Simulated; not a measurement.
# NaTl: a trial structure relaxed

Aim: relax NaTl from this start, CuPt (L1_1) type (R-3m, No. 166), and see where it ends.

Program: an electronic-structure code. Level of theory: DFT r2SCAN, scalar-relativistic, plane waves, PAW. These are calculated values, not measurements.

It takes space group R-3m (No. 166, trigonal). Conventional cell: a = 3.481 Å, b = 3.481 Å, c = 16.630 Å, α = 90.00°, β = 90.00°, γ = 120.00°. Na (site symmetry -3m) has 6 Tl at 3.42 Å and 6 Na at 3.48 Å as nearest neighbours. Around Tl (site symmetry -3m) lie 6 Na at 3.42 Å and 6 Tl at 3.48 Å.

As a file:

```
Na Tl
1.0
     1.74036    1.00480    5.54338
    -1.74036    1.00480    5.54338
     0.00000   -2.00960    5.54338
Na Tl
1 1
Direct
  0.00000 0.00000 0.00000
  0.50000 0.50000 0.50000
```

The structure above is the start of the run; the results belong to its end.

Formation energies count from the elements, computed with the same settings in runs not shown here.

| quantity | value |
| --- | --- |
| cell (conventional) | a = 3.522 Å, b = 3.522 Å, c = 15.916 Å, α = 90.00°, β = 90.00°, γ = 120.00° |
| space group | R-3m (No. 166) |
| volume | 28.50 Å³/atom |
| gap on the mesh | none (metal) |
| formation energy from the elements | -0.089 eV/atom |

What this shows: The space group stayed R-3m, and from the first guess the volume went from 29.08 to 28.50 Å³/atom. With -0.09 eV/atom it lies under the elements, which doesn't yet make it stable against other compounds of them. Spin-orbit coupling is left out for Tl.

**Question.** Which input and command would start the relaxation behind these results?

A: The one used for the relaxation. It is one of several that fit.

Input file input.yaml:

```yaml
crystal:
  lattice:
    - [1.7403637693, 1.0047994907, 5.5433808947]
    - [-1.7403637693, 1.0047994907, 5.5433808947]
    - [0.0, -2.0095989813, 5.5433808947]
  atoms:
    - { symbol: Na, position: [0.0, 0.0, 0.0] }
    - { symbol: Tl, position: [0.5, 0.5, 0.5] }
basis:
  ecutwfc: 500
kpoints:
  mp_grid: { grid: [18, 18, 18] }
hamiltonian:
  xc: r2scan
scf:
  occupations: { method: gaussian, width: 0.1 }
output:
  forces: true
  stress: true
  eigenvalues: true
relax:
  adjacent_minimum: "off"
  f_tol: 0.01
  max_steps: 80
  cell: { stress_tol: 0.05 }
```

Run with:

```bash
$ dft run input.yaml --threads 1 --pin off --max-ram 2560MiB --backend cpu --events-out ev --progress --plain --runs-dir out
```

Wall times with 2 atoms in the input: r2SCAN single point, 5.5 s; r2SCAN cell relaxation, 4.4 min. They ran on one thread of Arm Neoverse V2. This isn't a like-for-like benchmark. The hosts were shared with other jobs. The program was a development build.
